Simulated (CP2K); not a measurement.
# AM1 run of CH5BrSi (SMILES [H][Si]([H])(C)Br)

Aim: the energy difference between two shapes of CH5BrSi at AM1, from 2 runs. 

The results are computed with CP2K 2026.2.

## Step 1: The structure to begin with

CH5BrSi has 8 atoms, charge 0, and is taken as a singlet. SMILES: `[H][Si]([H])(C)Br`. The shape is that of a GFN2-xTB optimisation.

Bond lengths: Si1–C4 1.888 Å, Si1–Br8 2.225 Å, Si1–H2 1.456 Å, Si1–H3 1.456 Å, C4–H5 1.086 Å, C4–H6 1.088 Å, C4–H7 1.088 Å. Some angles: C4–Si1–Br8 107.4°, Si1–C4–H5 111.0°, Si1–C4–H6 111.4°, Si1–C4–H7 111.2°, H2–Si1–C4 112.9°, H2–Si1–Br8 104.8°, H3–Si1–C4 112.9°, H3–Si1–Br8 105.0°, H5–C4–H6 107.8°, H5–C4–H7 107.7°.

## Step 2: A single-point energy at AM1

The input, job.inp:

```
&GLOBAL
 PROJECT job
 RUN_TYPE ENERGY
 PRINT_LEVEL MEDIUM
&END GLOBAL
&FORCE_EVAL
 METHOD QUICKSTEP
 &DFT
  ! Quickstep
  &QS
   METHOD AM1
   EPS_DEFAULT 1.0E-10
   &SE
    &COULOMB
     CUTOFF [angstrom] 50
     RC_RANGE [angstrom] 0
    &END COULOMB
    &EXCHANGE
     CUTOFF [angstrom] 50
     RC_RANGE [angstrom] 0
    &END EXCHANGE
   &END SE
  &END QS
  &POISSON
   PERIODIC NONE
   POISSON_SOLVER ANALYTIC
  &END POISSON
  &SCF
   SCF_GUESS ATOMIC
   EPS_SCF 1.0E-07
   MAX_SCF 150
   ADDED_MOS 8
   &DIAGONALIZATION
    ALGORITHM STANDARD
   &END DIAGONALIZATION
   &MIXING
    METHOD DIRECT_P_MIXING
    ALPHA 0.4
   &END MIXING
  &END SCF
  &PRINT
   &MOMENTS
    PERIODIC F
    REFERENCE COM
    MAX_MOMENT 1
   &END MOMENTS
   &MO ON
    ENERGIES T
    OCCUPATION_NUMBERS T
    NDIGITS 6
    &EACH
     QS_SCF 0
    &END EACH
    ADD_LAST NUMERIC
   &END MO
   &HIRSHFELD OFF
   &END HIRSHFELD
  &END PRINT
 &END DFT
 ! atoms, cell and kinds
 &SUBSYS
  ! box in angstrom
  &CELL
   ABC 11.3 12.2 11.2
   PERIODIC NONE
  &END CELL
  &COORD
   Si     0.502550    -0.619000     0.360310
   H      0.454730    -0.720240     1.812290
   H      1.852830    -0.738230    -0.171110
   C     -0.417350     0.890380    -0.302810
   H      0.023680     1.809870     0.070730
   H     -1.463940     0.879390    -0.006670
   H     -0.385230     0.925300    -1.390100
   Br    -0.567270    -2.427470    -0.372630
  &END COORD
  &TOPOLOGY
   &CENTER_COORDINATES
   &END CENTER_COORDINATES
  &END TOPOLOGY
 &END SUBSYS
&END FORCE_EVAL
```

The run is started by

```sh
$ OMP_NUM_THREADS=1 cp2k.psmp -i job.inp > job.out 2>&1
```

Output (excerpt; [...] marks lines left out):

```text
CP2K| version string:                                       CP2K version 2026.2
[...]
 GLOBAL| Method name                                                        CP2K
[...]
 GLOBAL| Run type                                                         ENERGY
[...]
 *** WARNING in qs_environment.F:2210 :: More added MOs requested than     ***
 *** available. The full set of unoccupied MOs will be used. Use           ***
 *** 'ADDED_MOS -1' to always use all available MOs and to get rid of this ***
[...]
                             - Atoms:                                          8
[...]
                             - Spherical basis functions:                     17
[...]
 Number of electrons:                                                         20
[...]
     1 P_Mix/Diag. 0.40E+00    0.0     0.86426577       -19.6397761198 -1.96E+01
[...]
    22 DIIS/Diag.  0.51E-07    0.0     0.00000008       -23.3429523302 -5.68E-14
  *** SCF run converged in    22 steps ***
  Core-core repulsion energy [eV]:                            858.37727147234307
  Core Hamiltonian energy [eV]:                             -1009.32029282076314
  Two-electron integral energy [eV]:                         -968.50202970966006
  Electronic energy [eV]:                                   -1493.57130767559306
  Total energy [eV]:                                         -635.19403620325011
  Atomic reference energy [eV]:                               633.68094402829979
  Heat of formation [kcal/mol]:                               -34.89273723905679
[...]
 SE_DIPOLE| Moment [Debye]         -0.88869448      -2.08968773      -0.59953004
 SE_DIPOLE| Derivative [a.u.]       0.00000000       0.00000000       0.00000000
 ENERGY| Total FORCE_EVAL ( QS ) energy [hartree]            -23.342952330232436
[...]
```

Run time: 1.2 s. Hardware: 1 thread of Intel Xeon Platinum 8488C (Sapphire Rapids), shared host; peak memory 0.18 GiB.

## Step 3: The distorted shape, same level

The input, job.inp:

```
&FORCE_EVAL
 METHOD Quickstep
 &DFT
  CHARGE 0
  MULTIPLICITY 1
  &QS
   METHOD AM1
   EPS_DEFAULT 1.0E-10
   &SE
    &COULOMB
     CUTOFF [angstrom] 50
     RC_RANGE [angstrom] 0
    &END
    &EXCHANGE
     CUTOFF [angstrom] 50
     RC_RANGE [angstrom] 0
    &END
   &END
  &END
  # cluster boundary conditions
  &POISSON
   PERIODIC NONE
   POISSON_SOLVER ANALYTIC
  &END
  # SCF settings
  &SCF
   SCF_GUESS ATOMIC
   EPS_SCF 1.0E-07
   MAX_SCF 150
   ADDED_MOS 8
   &DIAGONALIZATION
    ALGORITHM STANDARD
   &END
   &MIXING
    METHOD DIRECT_P_MIXING
    ALPHA 0.4
   &END
  &END
  &PRINT
   &MOMENTS
    PERIODIC F
    REFERENCE COM
    MAX_MOMENT 1
   &END
   &MO ON
    ENERGIES T
    OCCUPATION_NUMBERS T
    NDIGITS 6
    &EACH
     QS_SCF 0
    &END
    ADD_LAST NUMERIC
   &END
   &HIRSHFELD OFF
   &END
  &END
 &END
 &SUBSYS
  &CELL
   ABC [angstrom] 11.3 12.1 11.1
   PERIODIC NONE
  &END
  &COORD
   Si     0.519251    -0.599388     0.410737
   H      0.403041    -0.669756     1.822976
   H      1.761010    -0.672329    -0.177304
   C     -0.291478     0.917105    -0.349940
   H      0.029620     1.685043     0.076730
   H     -1.506986     0.890697     0.051094
   H     -0.379693     0.924572    -1.271928
   Br    -0.589036    -2.412711    -0.384126
  &END
  &TOPOLOGY
   &CENTER_COORDINATES
   &END
  &END
 &END
&END

&GLOBAL
 PROJECT_NAME job
 RUN_TYPE ENERGY
 PRINT_LEVEL MEDIUM
&END
```

The run is started by

```sh
$ OMP_NUM_THREADS=1 cp2k.psmp -i job.inp > job.out 2>&1
```

Output (excerpt; [...] marks lines left out):

```text
CP2K| version string:                                       CP2K version 2026.2
[...]
 GLOBAL| Method name                                                        CP2K
[...]
 GLOBAL| Run type                                                         ENERGY
[...]
 *** WARNING in qs_environment.F:2210 :: More added MOs requested than     ***
 *** available. The full set of unoccupied MOs will be used. Use           ***
 *** 'ADDED_MOS -1' to always use all available MOs and to get rid of this ***
[...]
                             - Atoms:                                          8
[...]
                             - Spherical basis functions:                     17
[...]
 Number of electrons:                                                         20
[...]
     1 P_Mix/Diag. 0.40E+00    0.0     0.86444200       -19.5075480412 -1.95E+01
[...]
    23 DIIS/Diag.  0.69E-07    0.0     0.00000008       -23.2745721078 -3.55E-14
  *** SCF run converged in    23 steps ***
  Core-core repulsion energy [eV]:                            867.44380154665055
  Core Hamiltonian energy [eV]:                             -1009.90085065354697
  Two-electron integral energy [eV]:                         -981.75253323145478
  Electronic energy [eV]:                                   -1500.77711726927441
  Total energy [eV]:                                         -633.33331572262387
  Atomic reference energy [eV]:                               633.68094402829979
  Heat of formation [kcal/mol]:                                 8.01649980590983
[...]
 SE_DIPOLE| Moment [Debye]         -0.81541939      -1.99410763      -1.03191454
 SE_DIPOLE| Derivative [a.u.]       0.00000000       0.00000000       0.00000000
 ENERGY| Total FORCE_EVAL ( QS ) energy [hartree]            -23.274572107806595
[...]
```

Run time: 1 s. Hardware: 1 thread of Intel Xeon Platinum 8488C (Sapphire Rapids), shared host; peak memory 0.19 GiB.

## Step 4: What came out

At AM1:

```
                              quantity           value
             first shape: total energy    -23.34295 Eh
            first shape: dipole moment          2.35 D
              first shape: HOMO energy       -10.80 eV
              first shape: LUMO energy        -0.79 eV
            first shape: HOMO–LUMO gap        10.01 eV
        first shape: heat of formation  -34.9 kcal/mol
         distorted shape: total energy    -23.27457 Eh
        distorted shape: dipole moment          2.39 D
          distorted shape: HOMO energy       -10.79 eV
          distorted shape: LUMO energy        -0.83 eV
        distorted shape: HOMO–LUMO gap         9.96 eV
    distorted shape: heat of formation    8.0 kcal/mol
energy change with the atoms displaced        1.861 eV
```

In words: With the atoms displaced the energy rises by 1.86 eV (180 kJ/mol). The first shape isn't relaxed at this level, so the change isn't measured from a minimum. Mulliken charges (first shape) run from -0.50 on C4 to +0.79 on Si1.
